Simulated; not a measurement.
# FeCl4: what a guessed cell relaxes into, part 4 of 4

Aim: relax a trial structure of FeCl4 and see where it ends.

DFT PBE, scalar-relativistic, plane waves, PAW.

### Step 5. Changed: occupations.method tetrahedron_uncorrected, chi_scale 0.0, width left out

Input file input.yaml:

```yaml
crystal:
  lattice:
    - [5.0907890584, 0.0, 0.0]
    - [0.0, 5.0907890584, 0.0]
    - [0.0, 0.0, 5.0907890584]
  atoms:
    - { symbol: Fe, position: [0.0, 0.0, 0.0], spin: 3.75 }
    - { symbol: Cl, position: [0.5, 0.5, 0.5], spin: -0.29 }
    - { symbol: Cl, position: [0.0, 0.5, 0.5], spin: -0.29 }
    - { symbol: Cl, position: [0.5, 0.0, 0.5], spin: -0.29 }
    - { symbol: Cl, position: [0.5, 0.5, 0.0], spin: -0.29 }
basis:
  ecutwfc: 420
kpoints:
  mp_grid: { grid: [8, 8, 8] }
hamiltonian:
  xc: pbe
scf:
  occupations: { method: tetrahedron_uncorrected }
  initial_density: { chi_scale: 0.0 }
output:
  forces: true
  eigenvalues: true
  stress: true
magnetization:
  spin_polarized: true
```

Started as:

```bash
$ dft run input.yaml --threads 1 --pin off --max-ram 2048MiB --backend cpu --events-out ev --progress --plain --runs-dir out
```

Log:

```text
Warning: RAYON_NUM_THREADS=1 ignored (pool sized by the plan → 1); use --threads N
Engine: dft, x86_64-unknown-linux-gnu
Pseudopotentials: kind: paw
Pseudopotential: Fe, paw, valence charge 16, recommended cutoff 420 eV (normal), Fe.paw
Pseudopotential: Cl, paw, valence charge 7, recommended cutoff 420 eV (normal), Cl.paw
Functional definition: PBE
  parameter kappa = 0.804
  parameter beta = 0.06672455060314922
  exchange = pbe_x(kappa = kappa, mu = beta*pi^2/3)
  correlation = pbe_c(beta = beta)
Crystal: 5 atoms, lattice volume = 131.934 Å³
Basis set: ecut = 420 eV, 2553 PW (Γ), exchange–correlation on 72×72×72 points (8 copies of the dense FFT grid, shifted against one another)
Bands: 30, of which v1, the nominal top of the filled ones, is band 22 counted from 1 (21 counted from 0)
Symmetry: 48 space group operations
Space group: Pm-3m (ITA 221), of the structure as read, at distance tolerance 5.1e-5 Å
Magnetic group: BNS 221.92 (UNI 1594), of the structure as read, at distance tolerance 5.1e-5 Å
k-points: 35 of 512
Non-local potential: Fe, projectors of the file, l = 0: 3, l = 1: 2, l = 2: 3, l = 3: 1
Non-local potential: Cl, projectors of the file, l = 0: 2, l = 1: 2, l = 2: 2
PAW form: soft (Blöchl's): semilocal exchange-correlation on the pseudo side does not see the compensation charge
PAW one-centre angular grid: Fe, 590 points (default); XC on 64 Gauss nodes
PAW one-centre angular grid: Cl, 110 points (default); XC on 64 Gauss nodes
Starting moments: Σ|m| = 4.91 μB on 5 of 5 sites
Initial wavefunctions: pseudopotential atomic-orbital guess
Functional: x = pbe(κ = 0.804, μ = 0.2195149727645171), c = pbe(β = 0.06672455060314922)
SCF iter   1: F=—  HF=-8794.834202 eV  |F-HF|=—  |Δ(HF+E_count)|=         —  Δρ=2.53e-2 (↑2.30e-2 ↓2.53e-2)  dr2=2.97e0  dr2_m=1.10e-1  M=3.243 μB ∫|m|=3.791 μB  β_m=0.30  ethr=3.10e-3  ⟨swp⟩=6.3  Hψ=8796  notcnv=0
preconditioner: auto → Kerker (q_TF=auto, 2.272 Å⁻¹)  [metal: no gap  n_scr=26 (ndim 8)  ℏωp=19.4 eV  f_vac=0.012]
spin=Collinear: Kerker preconditioning applied to the charge; magnetization (m = ρ↑ − ρ↓) channel mixes plain (no charge-response kernel on spin).
SCF iter   2: F=—  HF=-8794.604028 eV  |F-HF|=—  |Δ(HF+E_count)|=   2.30e-1  Δρ=3.10e-2 (↑1.73e-2 ↓3.10e-2)  dr2=4.10e0  dr2_m=3.59e-1  M=4.316 μB ∫|m|=4.317 μB  β_m=0.30  ethr=3.10e-3  ⟨swp⟩=2.0  Hψ=3499  notcnv=0  defer=116
SCF iter   3: F=—  HF=-8794.529404 eV  |F-HF|=—  |Δ(HF+E_count)|=   7.46e-2  Δρ=4.05e-2 (↑1.23e-2 ↓4.05e-2)  dr2=1.83e0  dr2_m=4.31e-1  M=2.946 μB ∫|m|=3.726 μB  β_m=0.30  ethr=3.10e-3  ⟨swp⟩=2.2  Hψ=2871  notcnv=0  defer=116
SCF iter   4: F=—  HF=-8794.439033 eV  |F-HF|=—  |Δ(HF+E_count)|=   9.04e-2  Δρ=1.51e-2 (↑8.14e-3 ↓1.51e-2)  dr2=1.47e-1  dr2_m=1.34e-1  M=3.241 μB ∫|m|=3.912 μB  β_m=0.30  ethr=3.10e-3  ⟨swp⟩=2.5  Hψ=4045  notcnv=0  defer=108
SCF iter   5: F=—  HF=-8794.522751 eV  |F-HF|=—  |Δ(HF+E_count)|=   8.37e-2  Δρ=1.46e-2 (↑6.72e-3 ↓1.46e-2)  dr2=1.43e-1  dr2_m=1.19e-1  M=3.097 μB ∫|m|=3.886 μB  β_m=0.30  ethr=3.33e-4  ⟨swp⟩=2.0  Hψ=2462  notcnv=0  defer=135
SCF iter   6: F=—  HF=-8794.589211 eV  |F-HF|=—  |Δ(HF+E_count)|=   6.65e-2  Δρ=7.43e-3 (↑7.43e-3 ↓7.40e-3)  dr2=2.79e-1  dr2_m=2.41e-2  M=3.492 μB ∫|m|=3.947 μB  β_m=0.30  ethr=3.26e-4  ⟨swp⟩=2.0  Hψ=2730  notcnv=0  defer=135
SCF iter   7: F=—  HF=-8794.602241 eV  |F-HF|=—  |Δ(HF+E_count)|=   1.30e-2  Δρ=6.77e-3 (↑6.77e-3 ↓3.52e-3)  dr2=1.09e-2  dr2_m=3.04e-2  M=3.235 μB ∫|m|=3.929 μB  β_m=0.30  ethr=3.26e-4  ⟨swp⟩=2.1  Hψ=2964  notcnv=0  defer=132
SCF iter   8: F=—  HF=-8794.633819 eV  |F-HF|=—  |Δ(HF+E_count)|=   3.16e-2  Δρ=2.52e-2 (↑4.49e-3 ↓2.52e-2)  dr2=9.84e-1  dr2_m=2.42e-1  M=2.946 μB ∫|m|=3.496 μB  β_m=0.30  ethr=2.48e-5  ⟨swp⟩=3.0  Hψ=3737  notcnv=0  defer=132
SCF iter   9: F=—  HF=-8794.639081 eV  |F-HF|=—  |Δ(HF+E_count)|=   5.26e-3  Δρ=1.33e-2 (↑2.52e-3 ↓1.33e-2)  dr2=3.55e-1  dr2_m=5.44e-2  M=2.967 μB ∫|m|=3.647 μB  β_m=0.30  ethr=2.48e-5  ⟨swp⟩=2.5  Hψ=3430  notcnv=0  defer=132
SCF iter  10: F=—  HF=-8794.635614 eV  |F-HF|=—  |Δ(HF+E_count)|=   3.47e-3  Δρ=1.93e-3 (↑1.76e-3 ↓1.93e-3)  dr2=5.77e-4  dr2_m=3.95e-3  M=3.109 μB ∫|m|=3.866 μB  β_m=1.00  ethr=2.48e-5  ⟨swp⟩=2.6  Hψ=3233  notcnv=0  defer=139
SCF iter  11: F=—  HF=-8794.639292 eV  |F-HF|=—  |Δ(HF+E_count)|=   3.68e-3  Δρ=2.48e-3 (↑7.88e-4 ↓2.48e-3)  dr2=1.43e-2  dr2_m=2.03e-3  M=3.045 μB ∫|m|=3.871 μB  β_m=0.30  ethr=1.31e-6  ⟨swp⟩=3.2  Hψ=4671  notcnv=0  defer=152
SCF iter  12: F=—  HF=-8794.639779 eV  |F-HF|=—  |Δ(HF+E_count)|=   4.86e-4  Δρ=2.47e-3 (↑9.12e-4 ↓2.47e-3)  dr2=1.76e-2  dr2_m=1.29e-3  M=3.035 μB ∫|m|=3.868 μB  β_m=0.30  ethr=1.31e-6  ⟨swp⟩=2.5  Hψ=3137  notcnv=0  defer=152
Mixer restart at iter 12: flushing history
spin-set hold released at iteration 12 (site moments contracting): the magnetisation degrees of freedom join the quasi-Newton model from the next iteration; the mixer history was flushed
SCF iter  13: F=—  HF=-8794.643753 eV  |F-HF|=—  |Δ(HF+E_count)|=   3.97e-3  Δρ=9.25e-3 (↑2.42e-3 ↓9.25e-3)  dr2=1.72e-1  dr2_m=2.63e-2  M=3.338 μB ∫|m|=3.920 μB  β_m=0.15  ethr=1.31e-6  ⟨swp⟩=3.0  Hψ=4231  notcnv=0  defer=152  recentre
SCF iter  14: F=—  HF=-8794.639349 eV  |F-HF|=—  |Δ(HF+E_count)|=   4.40e-3  Δρ=5.10e-4 (↑5.10e-4 ↓3.41e-4)  dr2=1.05e-3  dr2_m=7.41e-5  M=3.078 μB ∫|m|=3.895 μB  β_m=0.19  ethr=1.31e-6  ⟨swp⟩=3.0  Hψ=4226  notcnv=0  defer=155
SCF iter  15: F=—  HF=-8794.639468 eV  |F-HF|=—  |Δ(HF+E_count)|=   1.19e-4  Δρ=3.27e-4 (↑2.59e-4 ↓3.27e-4)  dr2=2.10e-5  dr2_m=9.62e-5  M=3.094 μB ∫|m|=3.904 μB  β_m=0.30  ethr=1.31e-6  ⟨swp⟩=1.5  Hψ=2371  notcnv=0  defer=156
SCF iter  16: F=—  HF=-8794.639564 eV  |F-HF|=—  |Δ(HF+E_count)|=   9.61e-5  Δρ=6.24e-4 (↑3.01e-4 ↓6.24e-4)  dr2=6.54e-4  dr2_m=1.91e-4  M=3.107 μB ∫|m|=3.912 μB  β_m=0.39  ethr=4.78e-8  ⟨swp⟩=3.0  Hψ=3978  notcnv=0  defer=156
SCF iter  17: F=—  HF=-8794.639577 eV  |F-HF|=—  |Δ(HF+E_count)|=   1.28e-5  Δρ=4.44e-4 (↑2.30e-4 ↓4.44e-4)  dr2=4.42e-4  dr2_m=8.80e-5  M=3.106 μB ∫|m|=3.913 μB  β_m=0.37  ethr=4.78e-8  ⟨swp⟩=2.5  Hψ=2888  notcnv=0  defer=156
SCF iter  18: F=—  HF=-8794.639575 eV  |F-HF|=—  |Δ(HF+E_count)|=   1.88e-6  Δρ=1.48e-4 (↑8.83e-5 ↓1.48e-4)  dr2=6.13e-5  dr2_m=1.07e-5  M=3.100 μB ∫|m|=3.911 μB  β_m=0.27  ethr=4.78e-8  ⟨swp⟩=2.9  Hψ=3155  notcnv=0  defer=156
SCF iter  19: F=—  HF=-8794.639581 eV  |F-HF|=—  |Δ(HF+E_count)|=   6.04e-6  Δρ=8.25e-5 (↑5.90e-5 ↓8.25e-5)  dr2=2.05e-5  dr2_m=4.07e-6  M=3.098 μB ∫|m|=3.910 μB  β_m=0.21  ethr=4.78e-8  ⟨swp⟩=2.0  Hψ=2612  notcnv=0  defer=156
SCF iter  20: F=—  HF=-8794.639581 eV  |F-HF|=—  |Δ(HF+E_count)|=   3.86e-7  Δρ=5.57e-6 (↑5.57e-6 ↓5.11e-6)  dr2=1.80e-7  dr2_m=1.51e-8  M=3.096 μB ∫|m|=3.909 μB  β_m=0.41  ethr=4.67e-8  ⟨swp⟩=2.0  Hψ=2169  notcnv=0  defer=156
SCF iter  21: F=—  HF=-8794.639581 eV  |F-HF|=—  |Δ(HF+E_count)|=   1.71e-7  Δρ=1.30e-5 (↑4.56e-6 ↓1.30e-5)  dr2=3.99e-7  dr2_m=5.22e-8  M=3.096 μB ∫|m|=3.909 μB  β_m=0.41  ethr=2.27e-10  ⟨swp⟩=6.5  Hψ=7856  notcnv=0
iter 22 met the thresholds in force, and the SCF goes on: an eigenvalue changes by 10.46 meV, over its tolerance of 10.00 meV (output.eigenvalues, Limitations)
SCF iter  22: F=-8794.639581 eV  HF=-8794.639581 eV  |F-HF|=2.12e-8  |Δ(HF+E_count)|=   8.62e-8  Δρ=4.21e-6 (↑2.12e-6 ↓4.21e-6)  dr2=4.89e-8  dr2_m=4.18e-9  M=3.096 μB ∫|m|=3.909 μB  β_m=0.71  ethr=2.27e-10  ⟨swp⟩=2.0  Hψ=6972  notcnv=0
SCF iter  23: F=-8794.639581 eV  HF=-8794.639581 eV  |F-HF|=2.64e-10  |Δ(HF+E_count)|=   1.37e-8  Δρ=1.27e-6 (↑4.92e-7 ↓1.27e-6)  dr2=4.17e-9  dr2_m=3.05e-10  M=3.096 μB ∫|m|=3.909 μB  ethr=1.11e-10  ⟨swp⟩=2.0  Hψ=6184  notcnv=0
SCF 1 converged in 23 iterations: F = -8794.639581 eV  dr2 = 4.17e-9
SCF converged after 23 iterations
an eigenvalue changed by more than its tolerance at an iteration that met the thresholds in force, so the SCF went on 1 time: the last check found none over its tolerance
Magnetization: 3.0962 μB (23.5481 up, 20.4519 down)
Absolute magnetization: 3.9094 μB (∫|ρ↑−ρ↓|, with the PAW one-centre terms)
Spin contamination: 0.4100 ħ² per cell (⟨S²⟩ above its minimum at these occupations)
Per-site moments (μB) at R_I (Å): [(3.4329461222969218, 1.4848892292237792), (-0.16571811606036488, 1.0499752432950002), (-0.062268306091222046, 1.0499752432950002), (-0.062268306091222324, 1.0499752432950002), (-0.06226830609122185, 1.0499752432950002)]
Free energy (F): -8794.639581 eV
Harris-Foulkes:  -8794.639581 eV  (|F-HF|=2.64e-10)
Internal energy: -8794.636855 eV  (E = F + TS)
E sigma→0 (E₀):  -8794.639581 eV
Entropy (-TS):   -0.002726 eV (-0.545 meV/atom)
Fermi energy:    3.559239 eV
--- Per-component energies (eV) ---
  E_band       = -533.533888
  E_kinetic    = 979.339173
  E_local      = -4411.629193  (includes V_loc(G=0)·N_el)
  E_nonlocal   = 353.320685
  E_hartree    = 1736.355937
  E_xc         = -535.980118
  E_vxc        = -625.706057  (∫ρ·V_xc dr)
  E_paw        = -4012.502101  (= ΣΔE_a)
  E_vpaw       = -301.574799  (= ΣTr[D̂ρ^β])
  E_aug_tail   = 0.001301  (compensation charges beyond the density's cutoff)
  E_ewald      = -2903.542539
  E_smearing   = -0.002726  (= −TS)
  E_closure    = 0.000000  (closes the sum)
  Σ components = -8794.639581   (vs F -8794.639581, Δ=0.00e0)
--- Forces (eV/Å), atoms counted from 1 ---
  atom   1  Fe    -0.00000000    -0.00000000     0.00000000
  atom   2  Cl     0.00000000    -0.00000000    -0.00000000
  atom   3  Cl     0.00000000     0.00000000    -0.00000000
  atom   4  Cl     0.00000000     0.00000000     0.00000000
  atom   5  Cl    -0.00000000    -0.00000000    -0.00000000
  max |Σ_I F_I| component: 1.85e-29 eV/Å
--- Stress (GPa, compression-positive) ---
       -0.002847       0.000000       0.000000
        0.000000      -0.002847       0.000000
        0.000000       0.000000      -0.002847
  P = ⅓ Tr σ = -0.0028 GPa (-0.028 kbar)
--- Band table (eV; the first three rows and the last of 70) ---
  k-point 0 ↑: bands = ["-85.1803", "-51.3031", "-51.3031", "-51.3031", "-13.4061", "-10.7669", "-10.7669", "-9.6040", "-2.7390", "-2.7390", "-2.7390", "0.6367", "0.6367", "0.6367", "1.2190", "1.2190", "1.2190", "1.3241", "1.3241", "1.3241", "1.4008", "1.4008", "2.9069", "5.0672", "5.0672", "5.0672", "9.7782", "9.7782", "9.7782", "10.2631"]
  k-point 1 ↑: bands = ["-85.1803", "-51.3031", "-51.3031", "-51.3031", "-13.3738", "-10.8047", "-10.7659", "-9.6622", "-2.7235", "-2.7235", "-2.4955", "0.6095", "0.6095", "0.6370", "1.0759", "1.1714", "1.1936", "1.1936", "1.3360", "1.3360", "1.4071", "1.5351", "3.1437", "4.6464", "5.0657", "5.0657", "9.0952", "9.5148", "9.5148", "10.3064"]
  k-point 2 ↑: bands = ["-85.1802", "-51.3031", "-51.3031", "-51.3031", "-13.2899", "-10.9131", "-10.7635", "-9.7815", "-2.6850", "-2.6850", "-1.8350", "0.5546", "0.5546", "0.6379", "0.8308", "1.0019", "1.0815", "1.0815", "1.4069", "1.4069", "1.4221", "1.6611", "3.5560", "3.7172", "5.0634", "5.0634", "8.1758", "9.1735", "9.1735", "10.4215"]
  k-point 34 ↓: bands = ["-81.5730", "-47.7598", "-47.7598", "-47.7598", "-12.6181", "-11.1713", "-11.1713", "-11.1713", "-0.1585", "-0.1585", "-0.1585", "0.2711", "0.2711", "0.2711", "0.9124", "0.9124", "1.2545", "1.9155", "1.9155", "1.9155", "3.5220", "3.5220", "4.3890", "4.4990", "4.4990", "4.4990", "9.9410", "9.9410", "9.9410", "12.0732"]
```

Wall time 32 s (1 thread of Intel Xeon Platinum 8375C at 2.90GHz (Ice Lake), shared host); peak memory 0.56 GiB.

```csv
run,ending,energy change,pressure (GPa),gap (eV),abs. moment (μB),force (eV/Å),cycles,time
step 4,converged,0,0.0,0.00,3.92,0.00,-,87 s
variant,converged,+5.2 meV/atom (σ→0),0.0,0.00,3.91,0.00,23,32 s
```

Changing the smearing and start moves the energy by +5.2 meV/atom (σ→0 values).

### Step 6. Outcome

The summary covers parts 1 to 4. Changes of volume or cell count from the first structure of part 1.

| quantity | value |
| --- | --- |
| symmetry at the end (tolerance 0.05 Å) | space group Pm-3m (No. 221) |
| conventional cell | a = 5.091 Å, b = 5.091 Å, c = 5.091 Å, α = 90.00°, β = 90.00°, γ = 90.00° |
| volume | 26.39 Å³/atom |
| energy over the elements (uncorrected; H, N, O, F and Cl as molecules) | +0.72 eV/atom |
| gap on the mesh | none (metal) |
| total moment | 3.13 μB/cell |

What this shows: The space group Pm-3m (No. 221) is kept, and the volume per atom grows by 11.9 % from the first guess. With a positive formation energy it can't be a ground state. No finished test with a distortion of lower symmetry is shown, so the end may be a saddle point. With one magnetic atom in the cell only ferromagnetic order fits, and no U was applied, so an antiferromagnetic state was not tested. Without a U such compounds often come out metallic though many are antiferromagnetic insulators. Other magnetic orders were not searched.
